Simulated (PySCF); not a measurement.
# C₃H₈BFO: core binding energies at several levels of theory, part 3 of 4

PySCF 2.14.0. Atoms count from 0.

### Step 7. Core holes by ΔSCF: HF, X2C

Job settings and geometry (Å):

```
{"job": {"kind": "xps", "xc": "HF"}, "charge": 0, "multiplicity": 1}
C      2.139903    -0.396181     0.187761
B      1.306113     0.851500    -0.265704
O     -0.057022     0.875760    -0.305114
C     -0.843343    -0.216875     0.037620
C     -2.292319     0.177563     0.008109
F     -0.622803    -1.221211    -0.870450
H      3.179618    -0.139548     0.432621
H      2.160921    -1.113639    -0.651933
H      1.696192    -0.941273     1.036510
H      1.817804     1.885758    -0.635373
H     -0.540272    -0.611497     1.024881
H     -2.478946     0.978848     0.736071
H     -2.547091     0.544653    -0.995927
H     -2.926718    -0.685321     0.251415
```

Method: delta-SCF UKS HF, pcX-2 on the ionised atom, pcseg-1 elsewhere, spin-free X2C.

Standard output:

```text
ground state, core basis on atom 0 (C), 155 functions
  cycle   1  E = -317.29380941  |g| = 7.05e-01
  cycle   2  E = -317.39097457  |g| = 3.79e-01
  cycle   3  E = -317.41702379  |g| = 6.77e-02
  cycle   4  E = -317.41851684  |g| = 1.53e-02
  cycle   5  E = -317.41859033  |g| = 3.77e-03
  cycle   6  E = -317.41859584  |g| = 1.16e-03
  cycle   7  E = -317.41859637  |g| = 4.30e-04
  E(ground) = -317.41859637 Eh
hole in C 1s of atom 0
  cycle   1  E = -306.21238493  |g| = 1.49e+00
  cycle   2  E = -306.58605049  |g| = 7.15e-01
  cycle   3  E = -306.75079818  |g| = 9.63e-02
  cycle   4  E = -306.75444870  |g| = 2.47e-02
  cycle   5  E = -306.75488646  |g| = 1.52e-02
  cycle   6  E = -306.75526229  |g| = 7.43e-03
  cycle   7  E = -306.75539893  |g| = 1.99e-03
  cycle   8  E = -306.75540574  |g| = 8.75e-04
  cycle   9  E = -306.75540653  |g| = 2.58e-04
  E(ion) = -306.75540653 Eh   <S^2> = 0.7813   hole on atom = 1.000   binding energy = 290.160 eV
ground state, core basis on atom 1 (B), 155 functions
  cycle   1  E = -317.41682676  |g| = 2.65e-02
  cycle   2  E = -317.41692954  |g| = 4.42e-03
  cycle   3  E = -317.41693429  |g| = 1.87e-03
  cycle   4  E = -317.41693507  |g| = 4.31e-04
  E(ground) = -317.41693507 Eh
hole in B 1s of atom 1
  cycle   1  E = -309.79119827  |g| = 1.15e+00
  cycle   2  E = -310.09044787  |g| = 4.48e-01
  cycle   3  E = -310.16847603  |g| = 1.37e-01
  cycle   4  E = -310.17575641  |g| = 4.16e-02
  cycle   5  E = -310.17665200  |g| = 1.40e-02
  cycle   6  E = -310.17697593  |g| = 8.64e-03
  cycle   7  E = -310.17715866  |g| = 5.41e-03
  cycle   8  E = -310.17726298  |g| = 3.41e-03
  cycle   9  E = -310.17731451  |g| = 2.31e-03
  cycle  10  E = -310.17733985  |g| = 1.43e-03
  cycle  11  E = -310.17735304  |g| = 5.38e-04
  cycle  12  E = -310.17735448  |g| = 1.81e-04
  E(ion) = -310.17735448 Eh   <S^2> = 0.7911   hole on atom = 1.000   binding energy = 196.999 eV
ground state, core basis on atom 2 (O), 155 functions
  cycle   1  E = -317.45322147  |g| = 3.64e-02
  cycle   2  E = -317.45333786  |g| = 7.23e-03
  cycle   3  E = -317.45334612  |g| = 4.32e-03
  cycle   4  E = -317.45334917  |g| = 5.04e-04
  cycle   5  E = -317.45334929  |g| = 1.96e-04
  E(ground) = -317.45334929 Eh
hole in O 1s of atom 2
  cycle   1  E = -296.85956847  |g| = 2.21e+00
  cycle   2  E = -297.38373230  |g| = 1.16e+00
  cycle   3  E = -297.66905373  |g| = 1.10e-01
  cycle   4  E = -297.67251473  |g| = 2.67e-02
  cycle   5  E = -297.67287608  |g| = 1.40e-02
  cycle   6  E = -297.67304440  |g| = 5.28e-03
  cycle   7  E = -297.67307440  |g| = 1.71e-03
  cycle   8  E = -297.67307764  |g| = 5.49e-04
  cycle   9  E = -297.67307800  |g| = 1.74e-04
  E(ion) = -297.67307800 Eh   <S^2> = 0.7679   hole on atom = 1.000   binding energy = 538.249 eV
ground state, core basis on atom 3 (C), 155 functions
  cycle   1  E = -317.42877087  |g| = 5.21e-02
  cycle   2  E = -317.42906648  |g| = 2.81e-02
  cycle   3  E = -317.42920027  |g| = 4.39e-03
  cycle   4  E = -317.42920438  |g| = 7.20e-04
  cycle   5  E = -317.42920455  |g| = 3.26e-04
  E(ground) = -317.42920455 Eh
hole in C 1s of atom 3
  cycle   1  E = -306.04743321  |g| = 1.49e+00
  cycle   2  E = -306.34934406  |g| = 8.63e-01
  cycle   3  E = -306.57705711  |g| = 1.65e-01
  cycle   4  E = -306.58703143  |g| = 4.55e-02
  cycle   5  E = -306.58815683  |g| = 2.05e-02
  cycle   6  E = -306.58882491  |g| = 1.32e-02
  cycle   7  E = -306.58933565  |g| = 6.37e-03
  cycle   8  E = -306.58946390  |g| = 2.69e-03
  cycle   9  E = -306.58947787  |g| = 1.45e-03
  cycle  10  E = -306.58948173  |g| = 7.64e-04
  cycle  11  E = -306.58948309  |g| = 2.97e-04
  E(ion) = -306.58948309 Eh   <S^2> = 0.8047   hole on atom = 1.000   binding energy = 294.964 eV
ground state, core basis on atom 4 (C), 155 functions
  cycle   1  E = -317.42075083  |g| = 2.53e-02
  cycle   2  E = -317.42081860  |g| = 5.43e-03
  cycle   3  E = -317.42082441  |g| = 2.31e-03
  cycle   4  E = -317.42082556  |g| = 4.60e-04
  E(ground) = -317.42082556 Eh
hole in C 1s of atom 4
  cycle   1  E = -306.18248095  |g| = 1.49e+00
  cycle   2  E = -306.55626634  |g| = 7.12e-01
  cycle   3  E = -306.71819227  |g| = 9.84e-02
  cycle   4  E = -306.72204259  |g| = 2.49e-02
  cycle   5  E = -306.72251462  |g| = 1.55e-02
  cycle   6  E = -306.72292134  |g| = 7.93e-03
  cycle   7  E = -306.72307561  |g| = 2.29e-03
  cycle   8  E = -306.72308570  |g| = 7.14e-04
  cycle   9  E = -306.72308645  |g| = 2.20e-04
  E(ion) = -306.72308645 Eh   <S^2> = 0.7833   hole on atom = 1.000   binding energy = 291.100 eV
ground state, core basis on atom 5 (F), 155 functions
  cycle   1  E = -317.47420986  |g| = 4.05e-02
  cycle   2  E = -317.47432365  |g| = 7.45e-03
  cycle   3  E = -317.47433210  |g| = 3.78e-03
  cycle   4  E = -317.47433422  |g| = 5.58e-04
  cycle   5  E = -317.47433433  |g| = 2.14e-04
  E(ground) = -317.47433433 Eh
hole in F 1s of atom 5
  cycle   1  E = -291.16038538  |g| = 2.56e+00
  cycle   2  E = -291.82615605  |g| = 1.17e+00
  cycle   3  E = -292.05118339  |g| = 8.87e-02
  cycle   4  E = -292.05319015  |g| = 2.60e-02
  cycle   5  E = -292.05347689  |g| = 1.25e-02
  cycle   6  E = -292.05357599  |g| = 3.57e-03
  cycle   7  E = -292.05358655  |g| = 1.11e-03
  cycle   8  E = -292.05358768  |g| = 4.44e-04
  E(ion) = -292.05358768 Eh   <S^2> = 0.7615   hole on atom = 1.000   binding energy = 691.734 eV
```

Run time: 28 s. Hardware: 1 thread of Arm Neoverse V2, shared host; peak memory 0.6 GiB.

The holes in one table. −ε is the ground-state orbital energy:

```
     hole  stands for                environment  ΔSCF (eV)  −ε (eV)   ⟨S²⟩
C1s on C0          C0  methyl carbon bonded to B     290.16    304.9  0.781
B1s on B1          B1    boron bonded to C, O, H     197.00    207.5  0.791
O1s on O2          O2      oxygen bonded to C, B     538.25    560.4  0.768
C1s on C3          C3   sp3 CH bonded to F and O     294.96    309.7  0.805
C1s on C4          C4              methyl carbon     291.10    305.8  0.783
F1s on F5          F5  fluorine on an sp3 carbon     691.73    716.0  0.762
```

### Step 8. X-ray photoelectron lines: SCAN, X2C

The job, as its differences from that of step 7:

```diff
@@ -1,2 +1,2 @@
-{"job": {"kind": "xps", "xc": "HF"}, "charge": 0, "multiplicity": 1}
+{"job": {"kind": "xps", "basis": "pcX-1"}, "charge": 0, "multiplicity": 1}
 C      2.139903    -0.396181     0.187761
```

Method: delta-SCF UKS SCAN, pcX-1 on the ionised atom, pcseg-1 elsewhere, spin-free X2C.

Standard output:

```text
ground state, core basis on atom 0 (C), 134 functions
  cycle   1  E = -318.97641671  |g| = 7.67e-01
  cycle   2  E = -318.81864785  |g| = 1.19e+00
  cycle   3  E = -319.08858626  |g| = 1.75e-01
  cycle   4  E = -319.09476535  |g| = 4.27e-02
  cycle   5  E = -319.09507494  |g| = 2.03e-02
  cycle   6  E = -319.09514344  |g| = 5.71e-03
  cycle   7  E = -319.09514822  |g| = 1.02e-03
  cycle   8  E = -319.09514926  |g| = 4.29e-04
  E(ground) = -319.10251838 Eh
hole in C 1s of atom 0
  cycle   1  E = -307.87851686  |g| = 1.50e+00
  cycle   2  E = -307.43042790  |g| = 1.64e+00
  cycle   3  E = -308.37633820  |g| = 3.68e-01
  cycle   4  E = -308.38875842  |g| = 3.21e-01
  cycle   5  E = -308.42814516  |g| = 4.02e-02
  cycle   6  E = -308.42867954  |g| = 1.65e-02
  cycle   7  E = -308.42876541  |g| = 4.64e-03
  cycle   8  E = -308.42877472  |g| = 1.79e-03
  cycle   9  E = -308.42877692  |g| = 7.99e-04
  cycle  10  E = -308.42877752  |g| = 3.04e-04
  E(ion) = -308.43434399 Eh   <S^2> = 0.7654   hole on atom = 1.000   binding energy = 290.296 eV
ground state, core basis on atom 1 (B), 134 functions
  cycle   1  E = -319.09437118  |g| = 3.37e-02
  cycle   2  E = -319.09423409  |g| = 3.63e-02
  cycle   3  E = -319.09458600  |g| = 5.78e-03
  cycle   4  E = -319.09458988  |g| = 4.63e-03
  cycle   5  E = -319.09459317  |g| = 3.41e-04
  E(ground) = -319.10276878 Eh
hole in B 1s of atom 1
  cycle   1  E = -311.47101819  |g| = 1.16e+00
  cycle   2  E = -309.47613672  |g| = 1.98e+00
  cycle   3  E = -311.66802805  |g| = 6.61e-01
  cycle   4  E = -311.83500763  |g| = 2.56e-01
  cycle   5  E = -311.84642499  |g| = 2.21e-01
  cycle   6  E = -311.86366196  |g| = 6.89e-02
  cycle   7  E = -311.86559650  |g| = 2.03e-02
  cycle   8  E = -311.86575162  |g| = 8.17e-03
  cycle   9  E = -311.86579341  |g| = 2.65e-03
  cycle  10  E = -311.86580039  |g| = 1.56e-03
  cycle  11  E = -311.86580313  |g| = 8.47e-04
  cycle  12  E = -311.86580428  |g| = 1.97e-04
  E(ion) = -311.87394482 Eh   <S^2> = 0.7831   hole on atom = 1.000   binding energy = 196.706 eV
ground state, core basis on atom 2 (O), 134 functions
  cycle   1  E = -319.09855278  |g| = 2.51e-02
  cycle   2  E = -319.09850077  |g| = 2.25e-02
  cycle   3  E = -319.09856960  |g| = 1.28e-02
  cycle   4  E = -319.09859445  |g| = 2.98e-03
  cycle   5  E = -319.09859627  |g| = 3.71e-04
  E(ground) = -319.10292829 Eh
hole in O 1s of atom 2
  cycle   1  E = -298.47287840  |g| = 2.22e+00
  cycle   2  E = -297.86330061  |g| = 2.27e+00
  cycle   3  E = -299.18614921  |g| = 5.44e-01
  cycle   4  E = -299.23547121  |g| = 3.89e-01
  cycle   5  E = -299.28444372  |g| = 6.39e-02
  cycle   6  E = -299.28568124  |g| = 2.17e-02
  cycle   7  E = -299.28591783  |g| = 4.55e-03
  cycle   8  E = -299.28592723  |g| = 1.02e-03
  cycle   9  E = -299.28592816  |g| = 3.93e-04
  E(ion) = -299.29127016 Eh   <S^2> = 0.7612   hole on atom = 1.000   binding energy = 539.103 eV
ground state, core basis on atom 3 (C), 134 functions
  cycle   1  E = -319.09472119  |g| = 3.86e-02
  cycle   2  E = -319.09423228  |g| = 6.12e-02
  cycle   3  E = -319.09497212  |g| = 9.23e-03
  cycle   4  E = -319.09498481  |g| = 4.48e-03
  cycle   5  E = -319.09498719  |g| = 4.69e-04
  E(ground) = -319.10156748 Eh
hole in C 1s of atom 3
  cycle   1  E = -307.71500785  |g| = 1.50e+00
  cycle   2  E = -304.40207471  |g| = 2.83e+00
  cycle   3  E = -308.04588538  |g| = 6.81e-01
  cycle   4  E = -308.19173453  |g| = 4.50e-01
  cycle   5  E = -308.25574622  |g| = 1.35e-01
  cycle   6  E = -308.26133614  |g| = 4.31e-02
  cycle   7  E = -308.26213231  |g| = 1.35e-02
  cycle   8  E = -308.26219612  |g| = 7.86e-03
  cycle   9  E = -308.26222792  |g| = 2.39e-03
  cycle  10  E = -308.26223326  |g| = 1.22e-03
  cycle  11  E = -308.26223309  |g| = 4.35e-04
  E(ion) = -308.27002307 Eh   <S^2> = 0.7746   hole on atom = 1.000   binding energy = 294.741 eV
ground state, core basis on atom 4 (C), 134 functions
  cycle   1  E = -319.09499771  |g| = 4.48e-02
  cycle   2  E = -319.09471121  |g| = 5.61e-02
  cycle   3  E = -319.09541896  |g| = 5.45e-03
  cycle   4  E = -319.09542012  |g| = 5.32e-03
  cycle   5  E = -319.09542559  |g| = 5.72e-04
  cycle   6  E = -319.09542514  |g| = 2.52e-04
  E(ground) = -319.10257278 Eh
hole in C 1s of atom 4
  cycle   1  E = -307.84753574  |g| = 1.50e+00
  cycle   2  E = -307.36286687  |g| = 1.68e+00
  cycle   3  E = -308.35017479  |g| = 3.49e-01
  cycle   4  E = -308.37900713  |g| = 2.18e-01
  cycle   5  E = -308.39399421  |g| = 3.68e-02
  cycle   6  E = -308.39441833  |g| = 1.18e-02
  cycle   7  E = -308.39447761  |g| = 5.45e-03
  cycle   8  E = -308.39448951  |g| = 2.46e-03
  cycle   9  E = -308.39449298  |g| = 7.09e-04
  cycle  10  E = -308.39449268  |g| = 3.65e-04
  E(ion) = -308.40182481 Eh   <S^2> = 0.7665   hole on atom = 1.000   binding energy = 291.182 eV
ground state, core basis on atom 5 (F), 134 functions
  cycle   1  E = -319.09252603  |g| = 4.55e-02
  cycle   2  E = -319.09236426  |g| = 4.19e-02
  cycle   3  E = -319.09280226  |g| = 7.95e-03
  cycle   4  E = -319.09281692  |g| = 2.29e-03
  cycle   5  E = -319.09282019  |g| = 5.72e-04
  cycle   6  E = -319.09281872  |g| = 1.62e-04
  E(ground) = -319.10175534 Eh
hole in F 1s of atom 5
  cycle   1  E = -292.75248942  |g| = 2.57e+00
  cycle   2  E = -292.52604026  |g| = 2.19e+00
  cycle   3  E = -293.51955242  |g| = 5.36e-01
  cycle   4  E = -293.55855570  |g| = 4.24e-01
  cycle   5  E = -293.62652602  |g| = 6.56e-02
  cycle   6  E = -293.62794503  |g| = 2.82e-02
  cycle   7  E = -293.62831255  |g| = 3.26e-03
  cycle   8  E = -293.62831665  |g| = 1.15e-03
  cycle   9  E = -293.62831756  |g| = 4.00e-04
  E(ion) = -293.64323690 Eh   <S^2> = 0.7565   hole on atom = 1.000   binding energy = 692.762 eV
```

Run time: 35 s. Hardware: 1 thread of Arm Neoverse V2, shared host; peak memory 0.6 GiB.

The holes in one table. −ε is the ground-state orbital energy:

```
     hole  stands for                environment  ΔSCF (eV)  −ε (eV)   ⟨S²⟩
C1s on C0          C0  methyl carbon bonded to B     290.30    272.8  0.765
B1s on B1          B1    boron bonded to C, O, H     196.71    180.5  0.783
O1s on O2          O2      oxygen bonded to C, B     539.10    517.2  0.761
C1s on C3          C3   sp3 CH bonded to F and O     294.74    277.3  0.775
C1s on C4          C4              methyl carbon     291.18    273.7  0.767
F1s on F5          F5  fluorine on an sp3 carbon     692.76    666.2  0.756
```

(Continued in part 4 of 4.)
